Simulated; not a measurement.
# MgCo: one candidate structure, part 2 of 2

Where does MgCo go from the start given, CoSn type (P6/mmm, No. 191)?

DFT PBE, scalar-relativistic, plane waves, PAW. The steps go on from the part before.

## 4. Relaxing cell and atoms

input.yaml

```yaml
crystal:
  lattice:
    - [5.5775836931, 0.0, 0.0]
    - [-2.7887918465, 4.83032917, 0.0]
    - [0.0, 0.0, 4.0525545344]
  atoms:
    - { symbol: Mg, position: [0.5, 0.0, 0.0] }
    - { symbol: Mg, position: [0.5, 0.5, 0.0] }
    - { symbol: Mg, position: [0.0, 0.5, 0.0] }
    - { symbol: Co, position: [0.0, 0.0, 0.0], spin: 1.66 }
    - { symbol: Co, position: [0.3333333333, 0.6666666667, 0.5], spin: 1.66 }
    - { symbol: Co, position: [0.6666666667, 0.3333333333, 0.5], spin: 1.66 }
basis:
  ecutwfc: 420
kpoints:
  mp_grid: { grid: [12, 12, 10] }
hamiltonian:
  xc: pbe
scf:
  occupations: { method: gaussian, width: 0.1 }
output:
  forces: true
  stress: true
  eigenvalues: true
  populations: true
  write_density: true
  write_potential: true
  elf: true
  volumetric_format: npy
magnetization:
  spin_polarized: true
relax:
  adjacent_minimum: "off"
  f_tol: 0.01
  max_steps: 80
  cell: { stress_tol: 0.05 }
```

Run with:

```console
$ dft run input.yaml --threads 1 --pin off --max-ram 2560MiB --backend cpu --events-out ev --progress --plain --runs-dir out
```

Standard output:

```text
Warning: RAYON_NUM_THREADS=1 ignored (pool sized by the plan → 1); use --threads N
Engine: dft, aarch64-unknown-linux-gnu
Pseudopotentials: kind: paw
Pseudopotential: Mg, paw, valence charge 10, recommended cutoff 420 eV (normal), Mg.paw
Pseudopotential: Co, paw, valence charge 17, recommended cutoff 420 eV (normal), Co.paw
Functional definition: PBE
  parameter kappa = 0.804
  parameter beta = 0.06672455060314922
  exchange = pbe_x(kappa = kappa, mu = beta*pi^2/3)
  correlation = pbe_c(beta = beta)
Crystal: 6 atoms, lattice volume = 109.182 Å³
Basis set: ecut = 420 eV, 2161 PW (Γ), exchange–correlation on 80×80×60 points (8 copies of the dense FFT grid, shifted against one another)
Bands: 52, of which v1, the nominal top of the filled ones, is band 41 counted from 1 (40 counted from 0)
Symmetry: 24 space group operations
Space group: P6/mmm (ITA 191), of the structure as read, at distance tolerance 4.8e-5 Å
Magnetic group: BNS 191.233 (UNI 1463), of the structure as read, at distance tolerance 4.8e-5 Å
k-points: 114 of 1440
Non-local potential: Mg, projectors of the file, l = 0: 3, l = 1: 2, l = 2: 1
Non-local potential: Co, projectors of the file, l = 0: 3, l = 1: 2, l = 2: 3, l = 3: 1
PAW form: soft (Blöchl's): semilocal exchange-correlation on the pseudo side does not see the compensation charge
PAW one-centre angular grid: Mg, 110 points (default); XC on 64 Gauss nodes
PAW one-centre angular grid: Co, 590 points (default); XC on 64 Gauss nodes
Initial density: superposition of atomic densities (chi_scale 0.1, normalization cell)
Starting moments: Σ|m| = 4.98 μB on 3 of 6 sites
Initial wavefunctions: pseudopotential atomic-orbital guess
Functional: x = pbe(κ = 0.804, μ = 0.2195149727645171), c = pbe(β = 0.06672455060314922)
iter 1 solved again at ethr=1.82e-3 eV; its pass at ethr=3.10e-3 eV (dr2=1.47e0 eV) is discarded
SCF iter   1: F=—  HF=-21140.555428 eV  |F-HF|=—  |Δ(HF+E_count)|=         —  Δρ=3.32e-2 (↑3.32e-2 ↓2.61e-2)  dr2=1.47e0  dr2_m=5.91e-1  M=4.983 μB ∫|m|=5.579 μB  β_m=0.30  ethr=1.82e-3  ⟨swp⟩=1.5  Hψ=57144  notcnv=0
Mixer restart at iter 1: flushing history
preconditioner: auto → Kerker (q_TF=auto, 2.596 Å⁻¹)  [metal: Δε(μ)=0.002 eV  Ē_g=5.079 eV  σ=0.100 eV  W_gap=0.01  n_scr=26 (ndim 8)  ℏωp=20.4 eV  f_vac=0.001  D(μ)=12.78/eV (n_scr^D=154)]
spin=Collinear: Kerker preconditioning applied to the charge; magnetization (m = ρ↑ − ρ↓) channel mixes plain (no charge-response kernel on spin).
SCF iter   2: F=—  HF=-21142.187859 eV  |F-HF|=—  |Δ(HF+E_count)|=    1.63e0  Δρ=2.31e-2 (↑2.22e-2 ↓2.31e-2)  dr2=1.12e0  dr2_m=3.13e-1  M=4.852 μB ∫|m|=5.566 μB  β_m=0.65  ethr=1.82e-3  ⟨swp⟩=2.0  Hψ=15588  notcnv=0
SCF iter   3: F=—  HF=-21144.357980 eV  |F-HF|=—  |Δ(HF+E_count)|=    2.17e0  Δρ=1.67e-2 (↑8.52e-3 ↓1.67e-2)  dr2=5.92e-1  dr2_m=6.07e-2  M=4.332 μB ∫|m|=5.374 μB  β_m=0.82  ethr=1.38e-3  ⟨swp⟩=2.9  Hψ=19882  notcnv=0  defer=835
SCF iter   4: F=—  HF=-21144.342974 eV  |F-HF|=—  |Δ(HF+E_count)|=   1.50e-2  Δρ=1.79e-2 (↑1.79e-2 ↓9.94e-3)  dr2=3.87e-1  dr2_m=2.97e-2  M=4.199 μB ∫|m|=5.286 μB  β_m=0.77  ethr=7.30e-4  ⟨swp⟩=2.6  Hψ=23803  notcnv=0  defer=839
SCF iter   5: F=—  HF=-21144.330909 eV  |F-HF|=—  |Δ(HF+E_count)|=   1.21e-2  Δρ=3.73e-3 (↑3.73e-3 ↓2.19e-3)  dr2=2.12e-2  dr2_m=3.54e-3  M=4.191 μB ∫|m|=5.217 μB  β_m=0.88  ethr=4.78e-4  ⟨swp⟩=2.0  Hψ=21662  notcnv=0  defer=868
SCF iter   6: F=—  HF=-21144.330972 eV  |F-HF|=—  |Δ(HF+E_count)|=         —  Δρ=1.98e-3 (↑1.98e-3 ↓1.87e-3)  dr2=6.73e-3  dr2_m=4.12e-4  M=4.143 μB ∫|m|=5.148 μB  β_m=0.88  ethr=2.62e-5  ⟨swp⟩=2.0  Hψ=23041  notcnv=0  defer=861
Mixer restart at iter 6: flushing history
SCF iter   7: F=—  HF=-21144.333411 eV  |F-HF|=—  |Δ(HF+E_count)|=   2.44e-3  Δρ=3.34e-3 (↑2.58e-3 ↓3.34e-3)  dr2=2.29e-2  dr2_m=5.08e-4  M=4.135 μB ∫|m|=5.132 μB  β_m=0.50  ethr=8.31e-6  ⟨swp⟩=2.0  Hψ=22802  notcnv=0  defer=859  recentre
SCF iter   8: F=—  HF=-21144.330316 eV  |F-HF|=—  |Δ(HF+E_count)|=   3.10e-3  Δρ=1.04e-3 (↑8.80e-4 ↓1.04e-3)  dr2=1.96e-3  dr2_m=1.80e-4  M=4.138 μB ∫|m|=5.137 μB  β_m=0.71  ethr=8.31e-6  ⟨swp⟩=2.0  Hψ=23203  notcnv=0  defer=859
SCF iter   9: F=—  HF=-21144.330315 eV  |F-HF|=—  |Δ(HF+E_count)|=   7.94e-7  Δρ=4.47e-4 (↑2.03e-4 ↓4.47e-4)  dr2=4.46e-4  dr2_m=3.04e-5  M=4.131 μB ∫|m|=5.122 μB  β_m=0.90  ethr=2.42e-6  ⟨swp⟩=2.0  Hψ=18193  notcnv=0  defer=859
SCF iter  10: F=—  HF=-21144.330314 eV  |F-HF|=—  |Δ(HF+E_count)|=   1.03e-6  Δρ=1.87e-4 (↑1.09e-4 ↓1.87e-4)  dr2=8.08e-5  dr2_m=4.77e-6  M=4.133 μB ∫|m|=5.123 μB  β_m=0.91  ethr=5.51e-7  ⟨swp⟩=2.0  Hψ=21071  notcnv=0  defer=859
SCF iter  11: F=—  HF=-21144.330322 eV  |F-HF|=—  |Δ(HF+E_count)|=   7.80e-6  Δρ=2.64e-4 (↑1.86e-4 ↓2.64e-4)  dr2=1.40e-4  dr2_m=2.73e-6  M=4.134 μB ∫|m|=5.124 μB  β_m=0.91  ethr=9.97e-8  ⟨swp⟩=2.0  Hψ=21209  notcnv=0  defer=859
SCF iter  12: F=—  HF=-21144.330312 eV  |F-HF|=—  |Δ(HF+E_count)|=   9.83e-6  Δρ=9.88e-5 (↑6.51e-5 ↓9.88e-5)  dr2=2.02e-5  dr2_m=1.57e-6  M=4.133 μB ∫|m|=5.123 μB  β_m=0.88  ethr=9.97e-8  ⟨swp⟩=2.0  Hψ=19746  notcnv=0  defer=859
SCF iter  13: F=—  HF=-21144.330310 eV  |F-HF|=—  |Δ(HF+E_count)|=   2.44e-6  Δρ=4.08e-5 (↑1.45e-5 ↓4.08e-5)  dr2=1.69e-6  dr2_m=6.23e-7  M=4.133 μB ∫|m|=5.123 μB  β_m=0.84  ethr=2.49e-8  ⟨swp⟩=2.0  Hψ=15158  notcnv=0  defer=859
SCF iter  14: F=—  HF=-21144.330310 eV  |F-HF|=—  |Δ(HF+E_count)|=   7.59e-8  Δρ=4.49e-5 (↑7.94e-6 ↓4.49e-5)  dr2=2.57e-6  dr2_m=3.95e-7  M=4.133 μB ∫|m|=5.124 μB  β_m=0.84  ethr=2.08e-9  ⟨swp⟩=2.2  Hψ=19545  notcnv=0  defer=859
SCF iter  15: F=—  HF=-21144.330310 eV  |F-HF|=—  |Δ(HF+E_count)|=   1.18e-7  Δρ=1.80e-5 (↑1.00e-5 ↓1.80e-5)  dr2=6.32e-7  dr2_m=1.98e-8  M=4.133 μB ∫|m|=5.124 μB  β_m=0.92  ethr=2.08e-9  ⟨swp⟩=2.0  Hψ=14718  notcnv=0  defer=859
SCF iter  16: F=—  HF=-21144.330310 eV  |F-HF|=—  |Δ(HF+E_count)|=   2.97e-8  Δρ=6.91e-6 (↑3.33e-6 ↓6.91e-6)  dr2=8.06e-8  dr2_m=4.49e-9  M=4.133 μB ∫|m|=5.124 μB  β_m=0.92  ethr=7.80e-10  ⟨swp⟩=2.0  Hψ=14508  notcnv=0  defer=859
SCF iter  17: F=-21144.330310 eV  HF=-21144.330310 eV  |F-HF|=1.63e-8  |Δ(HF+E_count)|=   3.35e-9  Δρ=3.82e-6 (↑5.12e-7 ↓3.82e-6)  dr2=1.86e-8  dr2_m=3.06e-9  M=4.133 μB ∫|m|=5.124 μB  ethr=9.95e-11  ⟨swp⟩=12.2  Hψ=73515  notcnv=0
SCF 1 converged in 17 iterations: F = -21144.330310 eV  dr2 = 1.86e-8
relax step   1: F+E_penalty+E_count = -21144.33030974 eV  Δ(F+E_penalty+E_count) = +0.000e0 eV  max|allowed force component| = 3.397e-18 eV/Å  Δτ_max = 0.0000 Å  P = +0.179 GPa  Ω = 109.182 Å³  (17 SCF iters, dr2 threshold 1.00e-7 eV, accepted)
[... 17 lines left out ...]
relax step   2: F+E_penalty+E_count = -21144.33166543 eV  Δ(F+E_penalty+E_count) = -1.356e-3 eV  max|allowed force component| = 3.355e-18 eV/Å  Δτ_max = 0.0000 Å  P = +0.034 GPa  Ω = 109.573 Å³  energy of the carried Pulay correction = -1.148e-4 eV  (9 SCF iters, dr2 threshold 3.69e-7 eV, accepted)
[... 15 lines left out ...]
relax step   3: F+E_penalty+E_count = -21144.33231463 eV  Δ(F+E_penalty+E_count) = -6.492e-4 eV  max|allowed force component| = 6.216e-18 eV/Å  Δτ_max = 0.0000 Å  P = +0.055 GPa  Ω = 109.635 Å³  energy of the carried Pulay correction = -1.170e-4 eV  (11 SCF iters, dr2 threshold 1.12e-7 eV, accepted)
[... 14 lines left out ...]
relax step   4: F+E_penalty+E_count = -21144.33227913 eV  Δ(F+E_penalty+E_count) = +3.550e-5 eV  max|allowed force component| = 3.325e-18 eV/Å  Δτ_max = 0.0000 Å  P = -0.023 GPa  Ω = 109.803 Å³  energy of the carried Pulay correction = -1.724e-4 eV  (10 SCF iters, dr2 threshold 1.48e-8 eV, accepted)
[... 15 lines left out ...]
relax step   5: F+E_penalty+E_count = -21144.33246736 eV  Δ(F+E_penalty+E_count) = -1.882e-4 eV  max|allowed force component| = 2.747e-18 eV/Å  Δτ_max = 0.0000 Å  P = -0.021 GPa  Ω = 109.803 Å³  stress off target by 2.71e-2 GPa  SCF on the basis re-selected at this cell (its energy is not comparable with the rows above)  (10 SCF iters)
basis re-selected at this cell: Δ(F+E_penalty+E_count) = -1.882e-4 eV, ΔP = +0.002 GPa vs the last step (what re-selecting the basis moved, of the pressure what is left beyond the Pulay correction that the steps carried, after the strain that the cell walked since its last selection, with what the two solves' SCF thresholds leave and, on support functions, any second-order correction that the steps lacked; it is no measure of the basis error at this ecutwfc). The dense FFT grid was sized anew with the basis: this SCF ran on 40×40×27 points, the steps before it on 40×40×30, so part of this shift can come from that change (see relax.cell in the input reference). This SCF's stress stands 2.71e-2 GPa from its target on what of the cell is left free (relax.cell.stress_tol is 5.00e-2 GPa) and its largest allowed force component is 2.75e-18 eV/Å (relax.f_tol is 1.00e-2 eV/Å): within both
SCF converged after 10 iterations
Magnetization: 4.1544 μB (42.5772 up, 38.4228 down)
Absolute magnetization: 5.1469 μB (∫|ρ↑−ρ↓|, with the PAW one-centre terms)
Spin contamination: 0.2284 ħ² per cell (⟨S²⟩ above its minimum at these occupations)
Per-site moments (μB) at R_I (Å): [(-0.040880561231085015, 1.0656724235788422), (-0.040880561231084515, 1.0656724235788422), (-0.04088056123108475, 1.0656724235788422), (1.8892669390875227, 1.1576925302681118), (1.3504881625535015, 1.0656724235788422), (1.3504881625535012, 1.0656724235788422)]
Free energy (F): -21144.332467 eV
Harris-Foulkes:  -21144.332467 eV  (|F-HF|=0.00e0)
Internal energy: -21144.311975 eV  (E = F + TS)
E sigma→0 (E₀):  -21144.322221 eV
Entropy (-TS):   -0.020493 eV (-3.415 meV/atom)
Fermi energy:    8.090124 eV
--- Per-component energies (eV) ---
  E_band       = -2202.333394
  E_kinetic    = 1581.324373
  E_local      = -16315.148978  (includes V_loc(G=0)·N_el)
  E_nonlocal   = 1678.756268
  E_hartree    = 6573.819724
  E_xc         = -554.812059
  E_vxc        = -715.184057  (∫ρ·V_xc dr)
  E_paw        = -5440.140250  (= ΣΔE_a)
  E_vpaw       = -1579.721032  (= ΣTr[D̂ρ^β])
  E_aug_tail   = 0.000230  (compensation charges beyond the density's cutoff)
  E_ewald      = -8668.111282
  E_smearing   = -0.020493  (= −TS)
  E_closure    = 0.000000  (closes the sum)
  Σ components = -21144.332467   (vs F -21144.332467, Δ=0.00e0)
--- Forces (eV/Å), atoms counted from 1 ---
  atom   1  Mg    -0.00000000     0.00000000     0.00000000
  atom   2  Mg     0.00000000    -0.00000000     0.00000000
  atom   3  Mg     0.00000000    -0.00000000     0.00000000
  atom   4  Co     0.00000000     0.00000000     0.00000000
  atom   5  Co    -0.00000000     0.00000000     0.00000000
  atom   6  Co     0.00000000    -0.00000000    -0.00000000
  max |Σ_I F_I| component: 1.08e-28 eV/Å
--- Stress (GPa, compression-positive) ---
       -0.018390       0.000000       0.000000
        0.000000      -0.018390       0.000000
        0.000000       0.000000      -0.027130
  P = ⅓ Tr σ = -0.0213 GPa (-0.213 kbar)
--- Band table (eV; the first three rows and the last of 228) ---
  k-point 0 ↑: bands = ["-87.5563", "-86.9248", "-86.9242", "-66.6313", "-66.6223", "-66.6223", "-51.2690", "-50.6637", "-50.6637", "-50.4307", "-50.4307", "-50.4257", "-50.4257", "-49.8492", "-49.8480", "-33.4490", "-33.4100", "-33.4100", "-33.3709", "-33.3640", "-33.3609", "-33.3609", "-33.3530", "-33.3530", "1.3041", "5.1379", "5.7021", "5.7021", "5.7723", "5.7723", "5.8829", "6.0946", "6.0946", "6.2839", "6.2839", "6.3741", "6.4963", "6.4963", "6.8307", "6.8307", "8.4356", "8.4485", "8.6805", "8.6805", "8.9856", "8.9856", "9.9284", "13.2495", "13.9784", "16.8346", "17.4658", "17.4658"]
[... 3 lines left out ...]
--- Relaxed structure (4 steps of the walk, 4 accepted, 1 SCFs on fresh bases) ---
  F+E_penalty+E_count = -21144.33246736 eV   max|allowed force component| = 2.747e-18 eV/Å   (the final SCF, on the basis selected at the relaxed cell)
  cell:  # Å, volume = 109.8033 Å³
    - [5.613054692209029, -2.9051090893156763e-11, -6.415219121445441e-20]
    - [-2.8065273460793554, 4.861047956298988, 3.207609560693713e-20]
    - [-4.66116274899352e-20, -2.1228964399954893e-33, 4.024263014176973]
  atoms:
    - { symbol: Mg, position: [0.49999999999999994, -4.0389678347315804e-28, 0.0] }
    - { symbol: Mg, position: [0.5, 0.5, 2.256949153578792e-36] }
    - { symbol: Mg, position: [-2.7755575615628914e-17, 0.5000000000000001, -7.52316384526264e-37] }
    - { symbol: Co, position: [1.1414083289255973e-34, 1.059435713157849e-34, -2.4752005289182302e-37] }
    - { symbol: Co, position: [0.3333333333333332, 0.6666666666666667, 0.5] }
    - { symbol: Co, position: [0.6666666666666666, 0.3333333333333333, 0.5] }
--- Löwdin populations: 6 sites ---
  site symbol       q [e]    m [muB]
     0     Mg      9.1953    -0.0205
     1     Mg      9.1953    -0.0205
     2     Mg      9.1953    -0.0205
     3     Co     17.0507     1.9390
     4     Co     17.3246     1.3473
     5     Co     17.3246     1.3473
  spilling = 0.021162 (of n_electrons = 81.000000)
```

Run time: 10 min. Hardware: 1 thread of Arm Neoverse V1, shared host; peak memory 1 GiB.

The steps of the relaxation:

```
step  E - E(step 1) (eV/cell)  largest force component (eV/Å)  pressure (GPa)  volume (Å³)
   1                   0.0000                          0.0000            0.18       109.18
   2                  -0.0014                          0.0000            0.03       109.57
   3                  -0.0020                          0.0000            0.05       109.63
   4                  -0.0020                          0.0000           -0.02       109.80
   5                  -0.0022                          0.0000           -0.02       109.80
```

Step 1 is the start. Step 5 repeats the geometry before it on a plane-wave basis chosen anew for that cell, so its energy need not be comparable with the rows above.

|  | before | after | change |
| --- | --- | --- | --- |
| a (Å) | 5.578 | 5.613 | +0.6 % |
| b (Å) | 5.578 | 5.613 | +0.6 % |
| c (Å) | 4.053 | 4.024 | -0.7 % |
| volume (Å³/atom) | 18.20 | 18.30 | +0.6 % |
| shortest distance (Å) | 2.588 | 2.583 | -0.2 % |
| space group (0.01 Å) | P6/mmm | P6/mmm | same |

Forces and stress were held to the start's 24 operations: a distortion of lower symmetry was not tested.

By site:

```
atom  moment in the atom's sphere (μB)  Löwdin electrons
 Mg1                             -0.04              9.20
 Mg2                             -0.04              9.20
 Mg3                             -0.04              9.20
 Co4                              1.89             17.05
 Co5                              1.35             17.32
 Co6                              1.35             17.32
```

The Löwdin counts miss 1.71 of the 81 electrons, which the atomic orbitals do not span, so they are no charges.

Density in a lattice plane of the grid's cell (edges 5.61 and 5.61 Å, at 0.000 of the third edge), which holds Mg and Co.

Values in e/Å³, 12 rows by 12 columns:
```
10.70  1.35  0.22  0.14  0.28  5.66  6.61  0.36  0.14  0.21  1.12  9.29
 0.62  0.22  0.14  0.13  0.18  0.32  0.20  0.13  0.14  0.21  0.55  1.12
 0.17  0.14  0.13  0.15  0.16  0.16  0.15  0.13  0.13  0.17  0.21  0.21
 0.17  0.28  0.18  0.16  0.19  0.16  0.19  0.29  0.16  0.13  0.14  0.14
 6.05  5.66  0.32  0.16  0.16  0.34  5.95  5.61  0.29  0.13  0.13  0.36
29.39  6.61  0.20  0.15  0.19  5.95 27.52  5.95  0.19  0.15  0.20  6.61
 6.05  0.36  0.13  0.13  0.29  5.61  5.95  0.34  0.16  0.16  0.32  5.66
 0.17  0.14  0.14  0.13  0.16  0.29  0.19  0.16  0.19  0.16  0.18  0.28
 0.17  0.21  0.21  0.17  0.13  0.13  0.15  0.16  0.16  0.15  0.13  0.14
 0.62  1.12  0.55  0.21  0.14  0.13  0.20  0.32  0.18  0.13  0.14  0.22
10.70  9.29  1.12  0.21  0.14  0.36  6.61  5.66  0.28  0.14  0.22  1.35
57.22 10.70  0.62  0.17  0.17  6.05 29.39  6.05  0.17  0.17  0.62 10.70
```
Columns run along the first of these edges and rows up along the second, over one cell in 12 and 12 even steps from the bottom left corner. Atoms in the plane (fractional): Mg at (0.50, 1.00), Mg at (0.50, 0.50), Mg at (1.00, 0.50), Co at (0.00, 0.00).

ELF in the same plane.

Ten even steps from ' ' (0.06) to '@' (0.98):
```
@@##--::::--::    ::--::::--::  ..::::..::==##@@
++--::::----::    ::------..  ..----::..::--++**
::..::--====::      ....    ..--==--::....::::::
::::--======--::        ::--======--::::........
--::::::--========--======----::::----::::::::::
..        ::==++++++++--..        ..----------::
    ..      --++**++::      ..      ::====--..  
------::    --++==..  ..------::    ::==--..  ..
::::--::  ..====..  ::----::--::    --==..  ::--
..::--..  ::==::  ..--::..::--..  ::==::  ..--::
::--::  ..==--    ::--::----::  ..====..  ::--::
--..  ..--==::    ::------..  ..==++--    ::----
    ..--====::      ..      ::++**++--      ..  
..::----------..        ..--++++++++==::        
--::::::::::----::::----======--========--::::::
::........::::--======--::        ::--======--::
::::::::....::--==--..    ....      ::====--::..
++**++--::..::----..  ..------::    ::----::::--
@@@@##==::..::::..  ::--::::--::    ::--::::--##
@@@@**--..::--..  ..--::..::--..  ..--::..--**@@
```
Columns run along the first of these edges and rows up along the second, over one cell in 24 and 20 even steps from the bottom left corner. Atoms in the plane (fractional): Mg at (0.50, 1.00), Mg at (0.50, 0.50), Mg at (1.00, 0.50), Co at (0.00, 0.00).

Both are smooth fields of the valence electrons: close to the nuclei they are not physical.

Spin density (up less down) in a lattice plane of the grid's cell (edges 5.61 and 5.61 Å, at 0.000 of the third edge), which holds Mg and Co.

Ten even steps from '0' (-0.01 e/Å³) to '9' (7.62 e/Å³):
```
410000000000000000000013
000000000000000000000000
000000000000000000000000
000000000000000000000000
000000000000000000000000
000000000000000000000000
000000000000000000000000
000000000000000000000000
000000000000000000000000
000000000000000000000000
000000000000000000000000
000000000000000000000000
000000000000000000000000
000000000000000000000000
000000000000000000000000
000000000000000000000000
000000000000000000000000
000000000000000000000000
431000000000000000000001
950000000000000000000005
```
Columns run along the first of these edges and rows up along the second, over one cell in 24 and 20 even steps from the bottom left corner. Atoms in the plane (fractional): Mg at (0.50, 1.00), Mg at (0.50, 0.50), Mg at (1.00, 0.50), Co at (0.00, 0.00).

Outside the cores ELF peaks at 0.62 between the atoms, 1.5 Å from Mg; 0.48 on the Mg–Mg line, 1.5 Å from Mg; 0.47 on the Co–Co line, 1.6 Å from Co.

## 5. Results

What follows sums up all 2 parts. Changes of volume or cell count from the first structure of part 1.

Formation energies count from the elements, computed with the same settings in runs not shown here.

```
                          quantity                                                                       value
                              cell  a = 5.613 Å, b = 5.613 Å, c = 4.024 Å, α = 90.00°, β = 90.00°, γ = 120.00°
                       space group                                                            P6/mmm (No. 191)
                            volume                                                               18.30 Å³/atom
                   gap on the mesh                                                                none (metal)
formation energy from the elements                                                              +0.923 eV/atom
                    largest moment                                                                     1.89 μB
```

**Reading.** The space group stayed P6/mmm, and from the first guess the volume went from 13.69 to 18.30 Å³/atom. The formation energy of +0.92 eV/atom is positive, so the elements lie lower than this structure; another structure of the compound can lie lower.
